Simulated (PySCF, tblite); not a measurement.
**C3H10B2FP: geometry, infrared bands and NMR shifts**

Wanted: the infrared bands and NMR shifts of C3H10B2FP (`B/C=C/[C@@H](F)[BH2-][PH3+]`), by calculation.

Computed with tblite 0.8.0 and PySCF 2.14.0, with density-fitted response routines of our own, on a single molecule in the gas phase. Atoms count from 0, in the outputs and in this text.

## Step 1: Starting geometry

17 atoms, charge 0, multiplicity 1; geometry from: force field or distance geometry start.

Bonds of the start (Å): B0–C1 1.58, C1–C2 1.32, C2–C3 1.52, C3–F4 1.37, C3–B5 1.61, B5–P6 1.89, B0–H7 1.18, B0–H8 1.18, C1–H9 1.09, C2–H10 1.09, C3–H11 1.12, B5–H12 1.18, B5–H13 1.19, P6–H14 1.41, P6–H15 1.40, P6–H16 1.40.

## Step 2: Optimising the geometry with GFN2-xTB

The job: settings as JSON, then the geometry in Å.

```
{"job": {"kind": "relax", "xc": "GFN2-xTB", "basis": "xTB"}, "charge": 0, "multiplicity": 1}
B      3.618800    -0.386100     0.489100
C      2.177800     0.231900     0.691300
C      1.126400    -0.242100     0.039100
C     -0.246800     0.369100     0.249100
F     -0.230600     1.690500    -0.116200
B     -1.381200    -0.418200    -0.585800
P     -3.095600     0.267000    -0.167600
H      4.535300     0.054900     1.096600
H      3.783900    -1.278200    -0.266100
H      2.069400     1.044600     1.411300
H      1.236900    -1.064000    -0.667700
H     -0.503300     0.295300     1.339700
H     -1.183000    -0.279900    -1.740800
H     -1.345200    -1.580400    -0.320100
H     -3.314800     0.182400     1.226400
H     -3.181900     1.611300    -0.554300
H     -4.073000    -0.486100    -0.837100
```

Launch:

```sh
> OMP_NUM_THREADS=1 python probes_run.py task.json out
```

The driver reads the jobs from task.json and runs them one after another.

Log:

```text
step      E/eV     max force
  0    -575.92971    2.024
  1    -576.07471    1.048
  2    -576.19897    0.725
  3    -576.28567    0.903
  4    -576.34045    0.583
  5    -576.36422    0.296
  6    -576.37380    0.236
  7    -576.38198    0.250
  8    -576.38901    0.198
  9    -576.39566    0.225
 10    -576.40251    0.233
 11    -576.40749    0.217
 12    -576.41008    0.109
 13    -576.41130    0.099
 14    -576.41233    0.090
 15    -576.41370    0.106
 16    -576.41523    0.088
 17    -576.41653    0.094
 18    -576.41749    0.068
 19    -576.41825    0.094
 20    -576.41901    0.086
 21    -576.41990    0.077
 22    -576.42100    0.107
 23    -576.42245    0.112
 24    -576.42443    0.147
 25    -576.42704    0.179
 26    -576.43008    0.148
 27    -576.43333    0.161
 28    -576.43688    0.173
 29    -576.44099    0.228
 30    -576.44579    0.232
 31    -576.45183    0.228
 32    -576.45967    0.214
 33    -576.46837    0.228
 34    -576.47580    0.186
 35    -576.48140    0.191
 36    -576.48588    0.167
 37    -576.48998    0.227
 38    -576.49505    0.325
 39    -576.50153    0.218
 40    -576.51417    0.318
 41    -576.52086    0.288
 42    -576.53678    0.415
 43    -576.54667    0.335
 44    -576.55275    0.261
 45    -576.56018    0.283
 46    -576.56752    0.351
 47    -576.58478    0.365
 48    -576.59454    0.274
 49    -576.60478    0.309
 50    -576.61552    0.363
 51    -576.61836    0.589
 52    -576.63149    0.334
 53    -576.63772    0.195
 54    -576.64900    0.205
 55    -576.65485    0.256
 56    -576.66342    0.233
 57    -576.66960    0.166
 58    -576.67474    0.154
 59    -576.67875    0.197
 60    -576.68241    0.161
 61    -576.68630    0.142
 62    -576.68986    0.149
 63    -576.69316    0.172
 64    -576.69582    0.160
 65    -576.69786    0.125
 66    -576.69977    0.104
 67    -576.70187    0.098
 68    -576.70402    0.124
 69    -576.70609    0.166
 70    -576.70860    0.178
 71    -576.71273    0.166
 72    -576.71935    0.164
 73    -576.72670    0.174
 74    -576.73227    0.134
 75    -576.73550    0.151
 76    -576.73742    0.114
 77    -576.73995    0.131
 78    -576.74350    0.130
 79    -576.74677    0.110
 80    -576.74818    0.093
 81    -576.74915    0.075
 82    -576.74986    0.063
 83    -576.75070    0.070
 84    -576.75155    0.067
 85    -576.75243    0.072
 86    -576.75323    0.073
 87    -576.75401    0.063
 88    -576.75493    0.077
 89    -576.75605    0.074
 90    -576.75706    0.068
 91    -576.75803    0.081
 92    -576.75900    0.082
 93    -576.76000    0.077
 94    -576.76081    0.070
 95    -576.76160    0.101
 96    -576.76225    0.068
 97    -576.76296    0.054
 98    -576.76334    0.057
 99    -576.76391    0.046
100    -576.76422    0.038
101    -576.76442    0.030
102    -576.76461    0.036
103    -576.76484    0.041
104    -576.76517    0.044
105    -576.76553    0.049
106    -576.76585    0.042
107    -576.76618    0.057
108    -576.76661    0.076
109    -576.76727    0.085
110    -576.76822    0.063
111    -576.76901    0.062
112    -576.76938    0.116
113    -576.77000    0.054
114    -576.77041    0.042
115    -576.77089    0.048
116    -576.77142    0.071
117    -576.77196    0.060
118    -576.77239    0.041
119    -576.77266    0.034
120    -576.77280    0.027
121    -576.77291    0.027
122    -576.77302    0.026
123    -576.77318    0.028
124    -576.77336    0.032
125    -576.77382    0.056
126    -576.77441    0.083
127    -576.77518    0.087
128    -576.77593    0.069
129    -576.77655    0.052
130    -576.77702    0.045
131    -576.77739    0.040
132    -576.77766    0.031
133    -576.77791    0.033
134    -576.77818    0.047
135    -576.77851    0.060
136    -576.77889    0.057
137    -576.77920    0.057
138    -576.77958    0.042
139    -576.77991    0.035
140    -576.78022    0.041
141    -576.78054    0.050
142    -576.78089    0.045
143    -576.78128    0.048
144    -576.78180    0.051
145    -576.78246    0.062
146    -576.78309    0.064
147    -576.78347    0.036
148    -576.78362    0.030
149    -576.78371    0.027
150    -576.78383    0.026
151    -576.78406    0.029
152    -576.78419    0.026
153    -576.78430    0.023
154    -576.78441    0.023
155    -576.78454    0.028
156    -576.78472    0.036
157    -576.78493    0.038
158    -576.78515    0.034
159    -576.78537    0.029
160    -576.78560    0.041
161    -576.78583    0.040
162    -576.78603    0.038
163    -576.78618    0.022
164    -576.78629    0.017
165    -576.78637    0.018
166    -576.78642    0.018
167    -576.78646    0.012
168    -576.78648    0.009
```

Along the way: (not every step is listed)

| step | energy from step 0 (eV) | largest force (eV/Å) |
| --- | --- | --- |
| 0 | 0.0000 | 2.0241 |
| 1 | -0.1450 | 1.0484 |
| 2 | -0.2693 | 0.7249 |
| 3 | -0.3560 | 0.9029 |
| 4 | -0.4107 | 0.5832 |
| 5 | -0.4345 | 0.2957 |
| 6 | -0.4441 | 0.2357 |
| 7 | -0.4523 | 0.2499 |
| 8 | -0.4593 | 0.1984 |
| 23 | -0.4927 | 0.1125 |
| 38 | -0.5653 | 0.3249 |
| 53 | -0.7080 | 0.1949 |
| 68 | -0.7743 | 0.1238 |
| 83 | -0.8210 | 0.0700 |
| 98 | -0.8336 | 0.0570 |
| 113 | -0.8403 | 0.0540 |
| 128 | -0.8462 | 0.0685 |
| 143 | -0.8516 | 0.0475 |
| 158 | -0.8554 | 0.0335 |
| 163 | -0.8565 | 0.0222 |
| 164 | -0.8566 | 0.0167 |
| 165 | -0.8567 | 0.0179 |
| 166 | -0.8567 | 0.0177 |
| 167 | -0.8568 | 0.0120 |
| 168 | -0.8568 | 0.0092 |

Distances of close pairs at the start and the end, largest changes first:

| bond | before (Å) | after (Å) | change (Å) |
| --- | --- | --- | --- |
| B0–C1 | 1.581 | 1.528 | -0.052 |
| C3–B5 | 1.614 | 1.666 | +0.052 |
| C3–F4 | 1.371 | 1.421 | +0.050 |
| C2–C3 | 1.518 | 1.474 | -0.044 |
| P6–H14 | 1.414 | 1.376 | -0.038 |
| B5–P6 | 1.893 | 1.925 | +0.032 |
| C3–H11 | 1.123 | 1.093 | -0.029 |
| P6–H15 | 1.401 | 1.376 | -0.026 |

The next job starts from the end point, and lists it.

## Step 3: Infrared spectrum with GFN2-xTB

The job: settings as JSON, then the geometry in Å.

```
{"job": {"kind": "ir", "xc": "GFN2-xTB", "basis": "xTB"}, "charge": 0, "multiplicity": 1}
B      3.021753     0.597511    -0.063848
C      1.606042     0.410731     0.481132
C      0.934529    -0.753054     0.437603
C     -0.455999    -0.980242     0.869521
F     -0.899458     0.095769     1.685631
B     -1.494726    -0.996267    -0.432808
P     -1.965370     0.870469    -0.457366
H      3.534942     1.649592    -0.024804
H      3.593088    -0.311338    -0.530880
H      1.092285     1.243576     0.954983
H      1.389426    -1.626026    -0.012846
H     -0.532977    -1.870462     1.499515
H     -0.975752    -1.260246    -1.467523
H     -2.492972    -1.608106    -0.229722
H     -2.758905     1.381317     0.543617
H     -0.944445     1.791920    -0.419987
H     -2.658458     1.376886    -1.545230
```

Log:

```text
mode    cm-1     km/mol
  1      44.0      5.73
  2      99.6      3.25
  3     149.8      0.92
  4     177.8     35.22
  5     188.4      0.91
  6     225.7      7.77
  7     260.3      6.62
  8     297.9      2.82
  9     341.4      1.97
 10     377.0      1.52
 11     408.7      0.15
 12     494.7      2.71
 13     596.2      1.36
 14     648.7      5.51
 15     726.8     18.63
 16     739.2      9.34
 17     805.3     32.78
 18     825.8     22.85
 19     832.6    127.26
 20     898.7     49.56
 21     912.0     33.92
 22     968.7    234.82
 23    1022.5     15.54
 24    1033.5      4.69
 25    1054.5     50.88
 26    1092.7      1.51
 27    1102.4     27.99
 28    1108.7     21.93
 29    1122.8     78.22
 30    1192.7     36.50
 31    1209.3     69.45
 32    1254.6     50.14
 33    1261.9      4.69
 34    1316.7      6.41
 35    1620.9    265.79
 36    2357.4    157.30
 37    2426.6     97.62
 38    2439.9     96.72
 39    2475.9    163.87
 40    2489.1    105.67
 41    2625.0    184.19
 42    2652.5    158.30
 43    2940.0     42.42
 44    3004.8     57.04
 45    3055.8     40.01
```

Hardware: 1 thread of Arm Neoverse N1, shared host.

The strongest bands and the atoms that carry them (share of the mass-weighted mode):

| cm⁻¹ | km/mol | atoms |
| --- | --- | --- |
| 833 | 127.3 | H7 25 %, H8 24 %, B0 22 % |
| 969 | 234.8 | H12 28 %, H13 25 %, B5 15 % |
| 1621 | 265.8 | C2 49 %, C1 44 % |
| 2357 | 157.3 | H16 95 % |
| 2476 | 163.9 | H13 91 % |
| 2489 | 105.7 | H12 92 % |
| 2625 | 184.2 | H7 51 %, H8 45 % |
| 2652 | 158.3 | H8 47 %, H7 41 %, B0 11 % |

## Step 4: Shielding tensors: PBE0/pcSseg-1

Same as in step 3 but for these lines:

```diff
@@ -1,2 +1,2 @@
-{"job": {"kind": "ir", "xc": "GFN2-xTB", "basis": "xTB"}, "charge": 0, "multiplicity": 1}
+{"job": {"kind": "nmr", "xc": "PBE0", "basis": "pcSseg-1"}, "charge": 0, "multiplicity": 1}
 B      3.021753     0.597511    -0.063848
```

Level: GIAO PBE0/pcSseg-1 NMR shielding, non-relativistic, gas phase.

Log:

```text
coarse grid: 14344 points
cycle   1  E = -610.5505471009  dE =  6.009e-01  |g| = 5.593e-01  |ddm| = 3.499e+00
cycle   2  E = -610.5240715762  dE =  2.648e-02  |g| = 7.213e-01  |ddm| = 1.180e+00
cycle   3  E = -610.6230813592  dE = -9.901e-02  |g| = 1.221e-01  |ddm| = 6.404e-01
cycle   4  E = -610.6264216070  dE = -3.340e-03  |g| = 3.784e-02  |ddm| = 1.533e-01
cycle   5  E = -610.6267985215  dE = -3.769e-04  |g| = 1.223e-02  |ddm| = 4.629e-02
cycle   6  E = -610.6268354354  dE = -3.691e-05  |g| = 3.779e-03  |ddm| = 1.428e-02
cycle   7  E = -610.6268384643  dE = -3.029e-06  |g| = 7.283e-04  |ddm| = 3.315e-03
final grid: 133296 points
cycle   8  E = -610.6742774668  dE = -5.257e-05  |g| = 7.678e-03  |ddm| = 3.588e-02
cycle   9  E = -610.6742704048  dE =  7.062e-06  |g| = 9.769e-03  |ddm| = 1.667e-02
cycle  10  E = -610.6742932762  dE = -2.287e-05  |g| = 1.587e-03  |ddm| = 9.085e-03
cycle  11  E = -610.6742937719  dE = -4.956e-07  |g| = 3.661e-04  |ddm| = 1.547e-03
cycle  12  E = -610.6742938007  dE = -2.881e-08  |g| = 1.231e-04  |ddm| = 3.433e-04
cycle  13  E = -610.6742938039  dE = -3.200e-09  |g| = 3.668e-05  |ddm| = 1.229e-04
cycle  14  E = -610.6742938042  dE = -3.236e-10  |g| = 8.963e-06  |ddm| = 4.654e-05
converged SCF energy = -610.6742938042

GIAO shielding tensors (ppm)
atom      isotropic    diamagn.    paramagn.     s11        s22        s33       span
  0 B       31.660     191.472    -159.811    -18.977    -13.720    127.678    146.655
  1 C       55.301     254.791    -199.490    -60.580     35.178    191.303    251.883
  2 C        0.640     258.781    -258.141   -118.935     -8.401    129.256    248.191
  3 C       88.333     247.101    -158.768     47.143     73.113    144.744     97.600
  4 F      371.987     478.947    -106.960    329.774    355.586    430.601    100.827
  5 B      138.488     190.350     -51.863    121.768    139.337    154.358     32.589
  6 P      493.260     967.464    -474.205    460.126    491.743    527.910     67.784
  7 H       24.866      29.306      -4.440     19.806     27.121     27.671      7.865
  8 H       24.967      29.398      -4.431     18.677     27.719     28.505      9.828
  9 H       24.610      33.478      -8.868     19.257     24.165     30.409     11.152
 10 H       24.160      32.581      -8.422     20.782     24.514     27.183      6.400
 11 H       25.857      29.942      -4.085     23.012     24.564     29.995      6.983
 12 H       30.314      29.467       0.848     26.759     29.486     34.697      7.938
 13 H       29.387      29.886      -0.499     26.207     28.521     33.433      7.226
 14 H       27.985      29.636      -1.651     23.178     25.493     35.284     12.106
 15 H       27.677      31.244      -3.567     22.508     26.423     34.101     11.592
 16 H       28.428      28.549      -0.121     24.115     24.590     36.580     12.466
```

It took 48 s on 1 thread of Arm Neoverse N1, shared host; peak memory 0.8 GiB.

Shifts follow as δ = σ(reference) − σ, with reference shieldings (ppm) from runs at the same level and on the same kind of geometry: ¹H TMS 31.72, ¹³C TMS 186.9, ¹⁹F CFCl3 170.9, ³¹P H3PO4 318.4, ¹¹B BF3·OEt2 100.1. The references are single molecules in the gas phase, so shifts against H2O, NH3, PH3, H3PO4 or CFCl3 are not on the usual liquid scales and can be off by tens of ppm. Atoms listed in one row are averaged.

| atoms | environment | σ (ppm) | δ (ppm) | δ scaled to CDCl3 |
| --- | --- | --- | --- | --- |
| C2 | alkene CH | 0.6 | 186.3 | 179.9 |
| C1 | alkene CH | 55.3 | 131.6 | 126.6 |
| C3 | allylic sp3 CH bonded to B and F | 88.3 | 98.6 | 94.3 |
| H10 | hydrogen on an alkene CH | 24.16 | 7.56 | 7.23 |
| H9 | hydrogen on an alkene CH | 24.61 | 7.11 | 6.81 |
| H7, H8 | hydrogen on a boron bonded to C | 24.92 | 6.80 | – |
| H11 | hydrogen on an allylic sp3 CH bonded to B and F | 25.86 | 5.86 | 5.63 |
| H14, H15, H16 | hydrogen on a phosphorus bonded to B | 28.03 | 3.69 | – |
| H13 | hydrogen on a boron bonded to C, P | 29.39 | 2.33 | – |
| H12 | hydrogen on a boron bonded to C, P | 30.31 | 1.40 | – |
| B0 | boron bonded to C, 2 H | 31.7 | 68.4 | – |
| B5 | boron bonded to C, P, 2 H | 138.5 | -38.4 | – |
| F4 | fluorine on an sp3 carbon | 372.0 | -201.0 | – |
| P6 | phosphorus bonded to B, 3 H | 493.3 | -174.9 | – |

The scaled column applies a straight-line fit of computed shieldings to shifts measured in CDCl3, and one for carbons that bear F (root-mean-square error 0.16 ppm for H, 1.9 ppm for C).

Charges from the same density, by scheme (e):

| atoms | Mulliken | IAO | Hirshfeld | ESP fit |
| --- | --- | --- | --- | --- |
| B0 | 0.19 | -0.01 | 0.11 | 0.27 |
| C1 | -0.34 | -0.32 | -0.15 | -0.26 |
| C2 | -0.14 | -0.05 | 0.00 | -0.15 |
| C3 | 0.07 | 0.06 | 0.01 | 0.15 |
| F4 | -0.37 | -0.36 | -0.10 | -0.26 |
| B5 | -0.23 | -0.47 | -0.09 | -0.09 |
| P6 | 0.14 | 0.62 | 0.31 | 0.36 |

Mayer bond orders: B0–C1 1.10, C1–C2 1.74, C2–C3 1.07, C3–F4 0.78, C3–B5 0.84, B5–P6 0.77.

## Step 5: What came out

```
                                                              quantity                                         value
                             strongest single infrared mode (GFN2-xTB)                         1621 cm⁻¹, 266 km/mol
                                          zero-point energy (GFN2-xTB)                                 75.6 kcal/mol
                                ¹³C shifts against TMS (PBE0/pcSseg-1)                        186.3, 131.6, 98.6 ppm
¹H shifts against TMS (PBE0/pcSseg-1, means over atoms taken as alike)  7.56, 7.11, 6.80, 5.86, 3.69, 2.33, 1.40 ppm
                           ¹¹B shifts against BF3·OEt2 (PBE0/pcSseg-1)                               68.4, -38.4 ppm
                              ¹⁹F shifts against CFCl3 (PBE0/pcSseg-1)                                    -201.0 ppm
                              ³¹P shifts against H3PO4 (PBE0/pcSseg-1)                                    -174.9 ppm
```

What this shows: Over 168 steps the energy fell by 0.857 eV; of the close pairs, B0–C1 changed most, 1.581 to 1.528 Å. All 45 modes are real, so the xTB geometry is a minimum. The strongest single mode, at 1621 cm⁻¹, moves mainly C2 and C1. GFN2-xTB is a fitted tight-binding method: band positions and strengths are rough. Its intensities can rank the bands wrongly.
